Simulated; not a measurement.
# LiAuS2: structure types compared

Which of 2 starting structures gives the lowest energy for LiAuS2? Each is relaxed alike.


Method: DFT PBE, scalar-relativistic, plane waves, PAW.

4 further runs of the same task are left out: 1 that didn't finish, 3 set aside as unsound or not needed. Runs told in other sessions of the task aren't counted.

## (1) The starting structure

The structure is trigonal, space group R-3m (No. 166). Conventional cell: a = 3.768 Å, b = 3.768 Å, c = 17.841 Å, α = 90.00°, β = 90.00°, γ = 120.00°. Around Li (site symmetry -3m) lie 6 S at 2.63 Å. Around S (site symmetry 3m) lie 3 Li at 2.63 Å and 3 Au at 2.63 Å. Au (site symmetry -3m) has 6 S at 2.63 Å in its first shell of neighbours.

As a file:

```xyz
4
Lattice="1.8839 1.0877 5.9469 -1.8839 1.0877 5.9469 0.0000 -2.1753 5.9469" Properties=species:S:1:pos:R:3 pbc="T T T"
Li    0.0000    0.0000    8.9204
S     0.0000    0.0000    4.4602
S     0.0000    0.0000   13.3806
Au    0.0000    0.0000    0.0000
```

This is candidate A: LiRhO2 type (R-3m, No. 166).

## (2) Probe: one point at the start (candidate A)

File input.yaml:

```yaml
crystal:
  lattice:
    - [1.8838835479, 1.0876606734, 5.9469185212]
    - [-1.8838835479, 1.0876606734, 5.9469185212]
    - [0.0, -2.1753213469, 5.9469185212]
  atoms:
    - { symbol: Li, position: [0.5, 0.5, 0.5] }
    - { symbol: S, position: [0.25, 0.25, 0.25] }
    - { symbol: S, position: [0.75, 0.75, 0.75] }
    - { symbol: Au, position: [0.0, 0.0, 0.0] }
basis:
  ecutwfc: 420
kpoints:
  mp_grid: { grid: [6, 6, 6] }
hamiltonian:
  xc: pbe
scf:
  occupations: { method: gaussian, width: 0.1 }
  lower_state_search: "off"
output:
  forces: true
  stress: true
  eigenvalues: true
```

Run with:

```bash
> dft run input.yaml --threads 1 --pin off --max-ram 2560MiB --backend cpu --events-out ev --progress --plain --runs-dir out
```

Output, shortened:

```text
Warning: RAYON_NUM_THREADS=1 ignored (pool sized by the plan → 1); use --threads N
[...]
Pseudopotentials: kind: paw
Pseudopotential: Li, paw, valence charge 3, recommended cutoff 420 eV (normal), Li.paw
Pseudopotential: S, paw, valence charge 6, recommended cutoff 420 eV (normal), S.paw
Pseudopotential: Au, paw, valence charge 19, recommended cutoff 420 eV (normal), Au.paw
Functional definition: PBE
[...]
Crystal: 4 atoms, lattice volume = 73.112 Å³
Basis set: ecut = 420 eV, 1459 PW (Γ), FFT grids on a1−a3, a2−a3, a3, exchange–correlation on 54×54×90 points (8 copies of the dense FFT grid, shifted against one another)
Bands: 21, of which v1, the nominal top of the filled ones, is band 17 counted from 1 (16 counted from 0)
[...]
Entropy (-TS):   -0.018957 eV (-4.739 meV/atom)
Fermi energy:    8.012324 eV
[...]
--- Forces (eV/Å), atoms counted from 1 ---
  atom   1  Li     0.00000000     0.00000000    -0.00000000
  atom   2  S      0.00000000    -0.00000000     0.54404199
  atom   3  S     -0.00000000     0.00000000    -0.54404199
  atom   4  Au    -0.00000000    -0.00000000    -0.00000000
[...]
--- Stress (GPa, compression-positive) ---
       -3.317300      -0.000000       0.000000
       -0.000000      -3.317300       0.000000
        0.000000       0.000000      -4.151221
  P = ⅓ Tr σ = -3.5953 GPa (-35.953 kbar)
--- Band table (eV; the first three rows and the last of 32) ---
  k-point 0: bands = ["-97.3647", "-48.7991", "-48.7991", "-48.7804", "-37.4967", "-5.4005", "-4.1005", "2.1561", "2.9616", "2.9616", "4.2701", "4.2701", "5.0403", "7.0356", "7.0356", "7.2784", "8.4937", "8.4937", "10.6949", "12.0520", "14.3848"]
[...]
```

Run time: 2.8 s. Hardware: 1 thread of Arm Neoverse V1, shared host; peak memory 0.34 GiB.

From the probe: pressure -3.6 GPa, largest force 0.54 eV/Å, gap on this mesh none (metal). With stress or forces this large, a rough relaxation on a coarse mesh goes ahead of the careful one.

## (3) Coarse relaxation (candidate A)

input.yaml, as its differences from that of step 2:

```diff
@@ -23 +23,6 @@
   eigenvalues: true
+relax:
+  adjacent_minimum: "off"
+  f_tol: 0.04
+  max_steps: 70
+  cell: { stress_tol: 0.4 }
```

Run with:

```bash
> dft run input.yaml --threads 1 --pin off --max-ram 2560MiB --backend cpu --events-out ev --progress --plain --runs-dir out
```

Output:

```text
Warning: RAYON_NUM_THREADS=1 ignored (pool sized by the plan → 1); use --threads N
basis.fft_grid_basis auto: the FFT boxes are laid along the combinations [[1, 0, -1], [0, 1, -1], [0, 0, 1]] of the cell's own vectors, 3.768, 3.768 and 6.332 Å long. The dense box has 27×27×45 points. Along the cell's own vectors, as sized, it would have 45×45×45, 2.78 times as many. Of the 12 symmetry operations that the crystal satisfies within crystal.symmetry.tolerance (time reversal apart; of a slab, those that keep its plane) the dense box along the cell's own vectors carries 12, and the one as laid loses 8 of those. basis.fft_grid_basis: typed keeps the cell's own vectors: state it where this run's energies or levels are differenced outside the engine with another run's, or held beside a run that keeps those vectors.
Engine: dft, aarch64-unknown-linux-gnu
[... 5 set-up lines as earlier in the session ...]
  parameter kappa = 0.804
  parameter beta = 0.06672455060314922
  exchange = pbe_x(kappa = kappa, mu = beta*pi^2/3)
  correlation = pbe_c(beta = beta)
Crystal: 4 atoms, lattice volume = 73.112 Å³
Basis set: ecut = 420 eV, 1459 PW (Γ), FFT grids on a1−a3, a2−a3, a3, exchange–correlation on 54×54×90 points (8 copies of the dense FFT grid, shifted against one another)
Bands: 21, of which v1, the nominal top of the filled ones, is band 17 counted from 1 (16 counted from 0)
Symmetry: 12 space group operations
Space group: R-3m (ITA 166), of the structure as read, at distance tolerance 4.2e-5 Å
k-points: 32 of 216
Non-local potential: Li, projectors of the file, l = 0: 3, l = 1: 2, l = 2: 1
Non-local potential: S, projectors of the file, l = 0: 2, l = 1: 2, l = 2: 2
Non-local potential: Au, projectors of the file, l = 0: 3, l = 1: 2, l = 2: 2, l = 3: 1
PAW form: soft (Blöchl's): semilocal exchange-correlation on the pseudo side does not see the compensation charge
PAW one-centre angular grid: Li, 110 points (default); XC on 64 Gauss nodes
PAW one-centre angular grid: S, 110 points (default); XC on 64 Gauss nodes
PAW one-centre angular grid: Au, 590 points (default); XC on 64 Gauss nodes
Initial density: superposition of atomic densities (neutral atoms: chi_scale 0, normalization atom), corrected by the library's trained network
Initial wavefunctions: pseudopotential atomic-orbital guess
Functional: x = pbe(κ = 0.804, μ = 0.2195149727645171), c = pbe(β = 0.06672455060314922)
SCF iter   1: F=—  HF=-15159.151575 eV  |F-HF|=—  |Δ(HF+E_count)|=         —  Δρ=2.61e-3  dr2=7.02e-3  ethr=1.77e-3  ⟨swp⟩=5.2  Hψ=2956  notcnv=0
preconditioner: auto → Kerker (q_TF=auto, 2.401 Å⁻¹)  [metal: Δε(μ)=0.042 eV  Ē_g=8.889 eV  σ=0.100 eV  W_gap=0.23  n_scr=22 (ndim 8)  ℏωp=21.3 eV  f_vac=0.000  D(μ)=3.72/eV (n_scr^D=28)]
SCF iter   2: F=—  HF=-15159.152052 eV  |F-HF|=—  |Δ(HF+E_count)|=   4.76e-4  Δρ=1.38e-3  dr2=2.29e-3  ethr=2.07e-5  ⟨swp⟩=2.2  Hψ=1094  notcnv=0
SCF iter   3: F=—  HF=-15159.151737 eV  |F-HF|=—  |Δ(HF+E_count)|=   3.14e-4  Δρ=2.39e-4  dr2=5.17e-5  ethr=6.75e-6  ⟨swp⟩=2.2  Hψ=914  notcnv=0
SCF iter   4: F=—  HF=-15159.151750 eV  |F-HF|=—  |Δ(HF+E_count)|=   1.30e-5  Δρ=8.26e-5  dr2=9.11e-6  ethr=1.52e-7  ⟨swp⟩=1.9  Hψ=831  notcnv=0
SCF iter   5: F=—  HF=-15159.151751 eV  |F-HF|=—  |Δ(HF+E_count)|=   9.35e-7  Δρ=2.60e-5  dr2=6.31e-7  ethr=2.68e-8  ⟨swp⟩=2.5  Hψ=1056  notcnv=0
SCF iter   6: F=-15159.151751 eV  HF=-15159.151751 eV  |F-HF|=8.40e-9  |Δ(HF+E_count)|=   2.63e-7  Δρ=6.90e-6  dr2=4.59e-8  ethr=2.94e-10  ⟨swp⟩=5.3  Hψ=2892  notcnv=0
SCF 1 converged in 6 iterations: F = -15159.151751 eV  dr2 = 4.59e-8
relax step   1: F+E_penalty+E_count = -15159.15175143 eV  Δ(F+E_penalty+E_count) = +0.000e0 eV  max|allowed force component| = 5.440e-1 eV/Å  Δτ_max = 0.0000 Å  P = -3.595 GPa  Ω = 73.112 Å³  (6 SCF iters, dr2 threshold 1.00e-7 eV, accepted)
Crystal: 4 atoms, lattice volume = 69.747 Å³
Basis set: ecut = 420 eV, 1393 PW (Γ), FFT grids on a1−a3, a2−a3, a3, exchange–correlation on 54×54×90 points (8 copies of the dense FFT grid, shifted against one another)
Initial density: handed on by an earlier stage of this run
Initial wavefunctions: those handed on with the density
iter 1 solved again at ethr=2.58e-4 eV; its pass at ethr=3.10e-3 eV (dr2=8.76e-2 eV) is discarded
SCF iter   1: F=—  HF=-15159.225902 eV  |F-HF|=—  |Δ(HF+E_count)|=         —  Δρ=8.11e-3  dr2=8.96e-2  ethr=2.58e-4  ⟨swp⟩=1.0  Hψ=3658  notcnv=0
preconditioner: auto → Kerker (q_TF=auto, 2.420 Å⁻¹)  [metal: Δε(μ)=0.032 eV  Ē_g=9.220 eV  σ=0.100 eV  W_gap=0.18  n_scr=16 (ndim 8)  ℏωp=21.8 eV  f_vac=0.000  D(μ)=3.87/eV (n_scr^D=28)]
SCF iter   2: F=—  HF=-15159.209302 eV  |F-HF|=—  |Δ(HF+E_count)|=   1.66e-2  Δρ=2.70e-3  dr2=8.22e-3  ethr=2.58e-4  ⟨swp⟩=2.2  Hψ=935  notcnv=0
SCF iter   3: F=—  HF=-15159.207892 eV  |F-HF|=—  |Δ(HF+E_count)|=   1.41e-3  Δρ=1.22e-3  dr2=1.88e-3  ethr=2.42e-5  ⟨swp⟩=1.2  Hψ=690  notcnv=0
SCF iter   4: F=—  HF=-15159.207531 eV  |F-HF|=—  |Δ(HF+E_count)|=   3.60e-4  Δρ=2.74e-4  dr2=1.93e-4  ethr=5.54e-6  ⟨swp⟩=2.6  Hψ=1069  notcnv=0
SCF iter   5: F=—  HF=-15159.207499 eV  |F-HF|=—  |Δ(HF+E_count)|=   3.24e-5  Δρ=1.16e-4  dr2=2.15e-5  ethr=5.69e-7  ⟨swp⟩=2.2  Hψ=918  notcnv=0
SCF iter   6: F=-15159.207498 eV  HF=-15159.207498 eV  |F-HF|=2.45e-7  |Δ(HF+E_count)|=   1.20e-6  Δρ=2.31e-5  dr2=3.34e-7  ethr=1.18e-9  ⟨swp⟩=4.8  Hψ=3389  notcnv=0
SCF 2 converged in 6 iterations: F = -15159.207498 eV  dr2 = 3.34e-7
relax step   2: F+E_penalty+E_count = -15159.20749778 eV  Δ(F+E_penalty+E_count) = -5.575e-2 eV  max|allowed force component| = 2.103e-1 eV/Å  Δτ_max = 0.0816 Å  P = +1.657 GPa  Ω = 69.747 Å³  energy of the carried Pulay correction = +3.745e-4 eV  (6 SCF iters, dr2 threshold 4.00e-7 eV, accepted)
Crystal: 4 atoms, lattice volume = 70.919 Å³
Basis set: ecut = 420 eV, 1399 PW (Γ), FFT grids on a1−a3, a2−a3, a3, exchange–correlation on 54×54×90 points (8 copies of the dense FFT grid, shifted against one another)
iter 1 solved again at ethr=2.99e-5 eV; its pass at ethr=3.10e-3 eV (dr2=1.02e-2 eV) is discarded
SCF iter   1: F=—  HF=-15159.219310 eV  |F-HF|=—  |Δ(HF+E_count)|=         —  Δρ=2.53e-3  dr2=1.08e-2  ethr=2.99e-5  ⟨swp⟩=1.5  Hψ=3549  notcnv=0
preconditioner: auto → Kerker (q_TF=auto, 2.414 Å⁻¹)  [metal: Δε(μ)=0.068 eV  Ē_g=9.175 eV  σ=0.100 eV  W_gap=0.37  n_scr=22 (ndim 8)  ℏωp=21.6 eV  f_vac=0.000  D(μ)=3.69/eV (n_scr^D=28)]
SCF iter   2: F=—  HF=-15159.217433 eV  |F-HF|=—  |Δ(HF+E_count)|=   1.88e-3  Δρ=8.68e-4  dr2=1.39e-3  ethr=2.99e-5  ⟨swp⟩=2.4  Hψ=934  notcnv=0
SCF iter   3: F=—  HF=-15159.217192 eV  |F-HF|=—  |Δ(HF+E_count)|=   2.41e-4  Δρ=4.07e-4  dr2=3.83e-4  ethr=4.09e-6  ⟨swp⟩=1.1  Hψ=674  notcnv=0
SCF iter   4: F=—  HF=-15159.217105 eV  |F-HF|=—  |Δ(HF+E_count)|=   8.65e-5  Δρ=1.21e-4  dr2=3.94e-5  ethr=1.13e-6  ⟨swp⟩=2.0  Hψ=783  notcnv=0
SCF iter   5: F=—  HF=-15159.217098 eV  |F-HF|=—  |Δ(HF+E_count)|=   7.78e-6  Δρ=5.47e-5  dr2=3.21e-6  ethr=1.16e-7  ⟨swp⟩=2.1  Hψ=956  notcnv=0
SCF iter   6: F=-15159.217098 eV  HF=-15159.217098 eV  |F-HF|=4.58e-8  |Δ(HF+E_count)|=   5.09e-8  Δρ=8.53e-6  dr2=4.74e-8  ethr=1.18e-9  ⟨swp⟩=3.9  Hψ=3192  notcnv=0
SCF 3 converged in 6 iterations: F = -15159.217098 eV  dr2 = 4.74e-8
relax step   3: F+E_penalty+E_count = -15159.21709775 eV  Δ(F+E_penalty+E_count) = -9.600e-3 eV  max|allowed force component| = 3.339e-2 eV/Å  Δτ_max = 0.0185 Å  P = -0.150 GPa  Ω = 70.919 Å³  energy of the carried Pulay correction = +2.420e-4 eV  (6 SCF iters, dr2 threshold 4.00e-7 eV, accepted)
Basis set: ecut = 420 eV, 1399 PW (Γ), FFT grids on a1−a3, a2−a3, a3, exchange–correlation on 50×50×90 points (8 copies of the dense FFT grid, shifted against one another)
Initial wavefunctions: pseudopotential atomic-orbital guess (no wavefunctions were taken with the density)
iter 1 solved again at ethr=1.77e-7 eV; its pass at ethr=3.10e-3 eV (dr2=6.00e-5 eV) is discarded
SCF iter   1: F=—  HF=-15159.216853 eV  |F-HF|=—  |Δ(HF+E_count)|=         —  Δρ=4.27e-5  dr2=2.46e-7  ethr=1.77e-7  ⟨swp⟩=3.0  Hψ=4666  notcnv=0
preconditioner: auto → Kerker (q_TF=auto, 2.414 Å⁻¹)  [metal: Δε(μ)=0.065 eV  Ē_g=9.154 eV  σ=0.100 eV  W_gap=0.35  n_scr=22 (ndim 8)  ℏωp=21.6 eV  f_vac=0.000  D(μ)=3.77/eV (n_scr^D=28)]
SCF iter   2: F=—  HF=-15159.216842 eV  |F-HF|=—  |Δ(HF+E_count)|=   1.10e-5  Δρ=2.22e-5  dr2=7.95e-8  ethr=7.23e-10  ⟨swp⟩=2.0  Hψ=1194  notcnv=0
SCF iter   3: F=—  HF=-15159.216842 eV  |F-HF|=—  |Δ(HF+E_count)|=   7.63e-8  Δρ=3.72e-6  dr2=8.99e-9  ethr=2.34e-10  ⟨swp⟩=2.1  Hψ=1140  notcnv=0
SCF iter   4: F=-15159.216842 eV  HF=-15159.216842 eV  |F-HF|=7.26e-10  |Δ(HF+E_count)|=   3.83e-9  Δρ=1.36e-6  dr2=2.32e-9  ethr=7.53e-12  ⟨swp⟩=5.1  Hψ=2720  notcnv=0
SCF 4 converged in 4 iterations: F = -15159.216842 eV  dr2 = 2.32e-9
relax step   4: F+E_penalty+E_count = -15159.21684201 eV  Δ(F+E_penalty+E_count) = +2.557e-4 eV  max|allowed force component| = 3.335e-2 eV/Å  Δτ_max = 0.0000 Å  P = -0.148 GPa  Ω = 70.919 Å³  stress off target by 2.36e-1 GPa  SCF on the basis re-selected at this cell (its energy is not comparable with the rows above)  (4 SCF iters)
basis re-selected at this cell: Δ(F+E_penalty+E_count) = +2.557e-4 eV, ΔP = +0.002 GPa vs the last step (what re-selecting the basis moved, of the pressure what is left beyond the Pulay correction that the steps carried, after the strain that the cell walked since its last selection, with what the two solves' SCF thresholds leave and, on support functions, any second-order correction that the steps lacked; it is no measure of the basis error at this ecutwfc). The dense FFT grid was sized anew with the basis: this SCF ran on 25×25×45 points, the steps before it on 27×27×45, so part of this shift can come from that change (see relax.cell in the input reference). This SCF's stress stands 2.36e-1 GPa from its target on what of the cell is left free (relax.cell.stress_tol is 4.00e-1 GPa) and its largest allowed force component is 3.34e-2 eV/Å (relax.f_tol is 4.00e-2 eV/Å): within both
SCF converged after 4 iterations
Free energy (F): -15159.216842 eV
Harris-Foulkes:  -15159.216842 eV  (|F-HF|=7.26e-10)
Internal energy: -15159.198012 eV  (E = F + TS)
E sigma→0 (E₀):  -15159.207427 eV
Entropy (-TS):   -0.018830 eV (-4.708 meV/atom)
Fermi energy:    8.605082 eV
--- Per-component energies (eV) ---
  E_band       = -475.630738
  E_kinetic    = 835.952211
  E_local      = -3535.257124  (includes V_loc(G=0)·N_el)
  E_nonlocal   = 98.222854
  E_hartree    = 1485.259668
  E_xc         = -431.501378
  E_vxc        = -462.051887  (∫ρ·V_xc dr)
  E_paw        = -10927.560841  (= ΣΔE_a)
  E_vpaw       = -383.016353  (= ΣTr[D̂ρ^β])
  E_aug_tail   = 0.001400  (compensation charges beyond the density's cutoff)
  E_ewald      = -2684.314802
  E_smearing   = -0.018830  (= −TS)
  E_closure    = -0.000000  (closes the sum)
  Σ components = -15159.216842   (vs F -15159.216842, Δ=0.00e0)
--- Forces (eV/Å), atoms counted from 1 ---
  atom   1  Li    -0.00000000     0.00000000     0.00000000
  atom   2  S      0.00000000    -0.00000000     0.03335109
  atom   3  S      0.00000000     0.00000000    -0.03335109
  atom   4  Au    -0.00000000     0.00000000     0.00000000
  max |Σ_I F_I| component: 1.05e-29 eV/Å
--- Stress (GPa, compression-positive) ---
       -0.236225      -0.000000       0.000000
       -0.000000      -0.236225      -0.000000
        0.000000      -0.000000       0.028652
  P = ⅓ Tr σ = -0.1479 GPa (-1.479 kbar)
--- Band table (eV; the first three rows and the last of 32) ---
  k-point 0: bands = ["-97.0826", "-48.5243", "-48.5243", "-48.4867", "-37.0852", "-5.2281", "-3.7240", "2.3829", "3.0007", "3.0007", "4.5125", "4.5125", "5.5272", "7.4268", "7.4268", "7.7379", "9.1929", "9.1929", "11.4904", "12.4771", "14.7986"]
  k-point 1: bands = ["-97.0826", "-48.5258", "-48.5247", "-48.4866", "-37.0849", "-4.9828", "-3.7301", "2.6602", "3.0635", "3.1092", "4.2363", "4.4365", "5.2752", "6.7356", "7.3653", "7.3691", "8.5345", "8.8885", "12.3756", "13.4632", "15.0152"]
  k-point 2: bands = ["-97.0825", "-48.5287", "-48.5255", "-48.4862", "-37.0843", "-4.4042", "-3.7442", "2.8160", "3.2121", "3.2949", "3.8082", "4.5910", "5.0234", "5.5852", "6.4960", "6.8147", "8.4841", "8.6574", "12.1200", "14.2469", "15.4644"]
  k-point 31: bands = ["-97.0826", "-48.5243", "-48.5243", "-48.4867", "-37.0852", "-4.9803", "-4.1308", "3.0195", "3.0195", "3.1584", "4.5136", "4.5136", "5.8099", "5.9939", "7.2709", "7.2709", "9.2909", "9.2909", "12.7454", "13.3386", "16.0632"]
--- Relaxed structure (3 steps of the walk, 3 accepted, 1 SCFs on fresh bases) ---
  F+E_penalty+E_count = -15159.21684201 eV   max|allowed force component| = 3.335e-2 eV/Å   (the final SCF, on the basis selected at the relaxed cell)
  cell:  # Å, volume = 70.9194 Å³
    - [1.868440120442312, 1.0787444064856306, 5.86430219909627]
    - [-1.868440120442312, 1.0787444064856306, 5.86430219909627]
    - [2.343579174562631e-33, -2.1574888130205663, 5.8643021990871995]
  atoms:
    - { symbol: Li, position: [0.5, 0.5, 0.49999999999999994] }
    - { symbol: S, position: [0.25353647737019924, 0.25353647737019924, 0.2535364773701992] }
    - { symbol: S, position: [0.7464635226298006, 0.7464635226298006, 0.7464635226298005] }
    - { symbol: Au, position: [4.861687247094815e-20, 4.86168724709513e-20, 4.86168724654802e-20] }
```

Wall time 13 s (1 thread of Arm Neoverse V1, shared host); peak memory 0.37 GiB.

Relaxation path:

| step | E - E(step 1) (eV/cell) | largest force component (eV/Å) | pressure (GPa) | volume (Å³) |
| --- | --- | --- | --- | --- |
| 1 | 0.0000 | 0.5440 | -3.60 | 73.11 |
| 2 | -0.0557 | 0.2103 | 1.66 | 69.75 |
| 3 | -0.0653 | 0.0334 | -0.15 | 70.92 |
| 4 | -0.0651 | 0.0334 | -0.15 | 70.92 |

Step 1 is the start. Step 4 repeats the geometry before it on a plane-wave basis chosen anew for that cell, so its energy need not be comparable with the rows above.

Lengths and angles in the start's conventional setting:

|  | before | after | change |
| --- | --- | --- | --- |
| a (Å) | 3.768 | 3.737 | -0.8 % |
| b (Å) | 3.768 | 3.737 | -0.8 % |
| c (Å) | 17.841 | 17.593 | -1.4 % |
| volume (Å³/atom) | 18.28 | 17.73 | -3.0 % |
| shortest distance (Å) | 2.635 | 2.574 | -2.3 % |
| space group (0.01 Å) | R-3m | R-3m | same |

The run keeps the 12 symmetry operations of the start, so it could not have lowered the symmetry.

[end of part 1 of 4]
